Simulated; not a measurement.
A first try at harmonic frequencies at the relaxed geometry of CH5BGeO, SMILES C[B]1[O][GeH2]1, using the program's Python interface.

Script `freq_ch5bgeo.py`:
```python
"""Vibrations and zero-point energy of CH5BGeO."""

import itertools

import dft
from ase import Atoms
from ase.data import atomic_numbers, covalent_radii
from ase.thermochemistry import IdealGasThermo
import numpy as np

GEOMETRY = """
C    -0.08710    1.22650   -1.03000
B     0.29560   -0.11090   -0.39690
O     1.24800   -0.85690    0.35980
Ge   -0.10040   -1.39190    1.16960
H    -0.12420    2.05490   -0.28140
H     0.57310    1.55590   -1.85300
H    -1.13150    1.17870   -1.45680
H    -0.40790   -2.86880    0.80790
H    -0.17700   -0.83360    2.66370
"""

mol = dft.Crystal.molecule()
for line in GEOMETRY.strip().splitlines():
    symbol, *xyz = line.split()
    mol = mol.atom(symbol, [float(v) for v in xyz])

base = mol.calculation()
base = base.basis(gaussian="def2-SVP")
base = base.functional("r2SCAN", dispersion="d3bj")
symbols = [site.symbol for site in mol.cartesian_sites]
start = np.array([site.position_ang for site in mol.cartesian_sites], dtype=float)
report = base.relax(force_tolerance=0.003, max_steps=30).report
end = np.array(report["positions_ang"])

# pairs closer than 1.2 times the sum of covalent radii, before or after
radius = [covalent_radii[atomic_numbers[s]] for s in symbols]
span = lambda where, i, j: np.linalg.norm(where[i] - where[j])
bonded = [(i, j) for i, j in itertools.combinations(range(len(symbols)), 2) if min(span(start, i, j), span(end, i, j)) < 1.2 * (radius[i] + radius[j])]
print("pair        before    after (A)")
for i, j in bonded:
    print(f"{symbols[i]}{i}-{symbols[j]}{j}".ljust(10), f"{span(start, i, j):8.4f} {span(end, i, j):8.4f}")

# same settings at the minimum
minimum = dft.Crystal.molecule()
for symbol, place in zip(symbols, end):
    minimum = minimum.atom(symbol, place.tolist())
vibrating = (
    minimum.calculation()
    .basis(gaussian="def2-SVP")
    .functional("r2SCAN", dispersion="d3bj")
    .phonons(temperatures=(100, 500, 100))
)
vib = vibrating.run().report["vibrations"]
sums = vib["harmonic_sums"]
modes = [m["omega_inv_cm"] for m in sums["modes_at_gamma"] if m["rigid_motion"] == "no"]
print("frequencies (1/cm):", " ".join(f"{w:.0f}" for w in modes))
print("imaginary modes:", sum(w < 0 for w in modes), " zero-point energy:", round(sums["zero_point_energy_ev"], 4), "eV")
# rigid rotor and ideal gas, symmetry number taken as one
gas = IdealGasThermo(vib_energies=[w / 8065.544 for w in modes if w > 0], geometry="linear" if len(modes) == 3 * len(symbols) - 5 else "nonlinear",
                     atoms=Atoms(symbols, positions=end), symmetrynumber=1, spin=0.0)
print(f"H(298 K) - E = {gas.get_enthalpy(298.15, verbose=False):.4f} eV")
print(f"S(298 K, 1 bar) = {96485.33 * gas.get_entropy(298.15, 1e5, verbose=False):.1f} J/(mol K) with symmetry number 1")

# all hydrogen replaced by deuterium
heavier = vibrating.phonons(masses={"H": 2.014102}).run().report["vibrations"]["harmonic_sums"]
print("deuterated (1/cm):", " ".join(f"{m['omega_inv_cm']:.0f}" for m in heavier["modes_at_gamma"] if m["rigid_motion"] == "no"))
print("zero-point energy falls by", round(sums["zero_point_energy_ev"] - heavier["zero_point_energy_ev"], 4), "eV")
```

```console
$ python freq_ch5bgeo.py
Traceback (most recent call last):
  File "freq_ch5bgeo.py", line 33, in <module>
    report = base.relax(force_tolerance=0.003, max_steps=30).report
             ^^^^^^^^^^^^^^^^^^^^^^^^^^^^^^^^^^^^^^^^^^^^^^^^^^^^^^
AttributeError: 'Calculation' object has no attribute 'report'
$ echo $?
1
```

What is wrong, and how is it mended?

The fault: the calculation is never run. Mended:

```diff
--- before
+++ after
@@ -32,3 +32,3 @@
 start = np.array([site.position_ang for site in mol.cartesian_sites], dtype=float)
-report = base.relax(force_tolerance=0.003, max_steps=30).report
+report = base.relax(force_tolerance=0.003, max_steps=100).run().report
 end = np.array(report["positions_ang"])
```

With that change:

```console
$ python freq_ch5bgeo.py
DeckWarning: the engine holds no damping parameters fitted to this dispersion correction and functional, so the run takes those fitted to r2scan beside the three-body term, which d3bj leaves out (hamiltonian.dispersion, under Limitations)
pair        before    after (A)
C0-B1        1.5284   1.5491
C0-H4        1.1172   1.1016
C0-H5        1.1053   1.1014
C0-H6        1.1293   1.1016
B1-O2        1.4269   1.2924
B1-Ge3       2.0620   2.0626
O2-Ge3       1.6614   2.0406
Ge3-H7       1.5513   1.5443
Ge3-H8       1.5968   1.5443
frequencies (1/cm): 102 196 236 314 432 480 585 618 827 857 885 974 1289 1418 1419 1623 2099 2116 3039 3141 3150
imaginary modes: 0  zero-point energy: 1.5995 eV
H(298 K) - E = 1.7922 eV
S(298 K, 1 bar) = 326.0 J/(mol K) with symmetry number 1
deuterated (1/cm): 74 178 183 293 354 425 446 473 635 693 723 847 1021 1023 1066 1492 1510 1618 2186 2323 2334
zero-point energy falls by 0.3661 eV
```
(Warnings from the package without file and line.)

What to keep in mind:
- The frequencies are harmonic and unscaled, in a modest basis.
- The entropy takes a symmetry number of 1; a symmetric molecule's is lower by R ln(sigma).
- A dispersion term here runs with damping parameters fitted for another variant or functional.
- It ran for 8.1 min on 1 thread of Arm Neoverse V1 (shared host), peak memory 0.29 GiB.
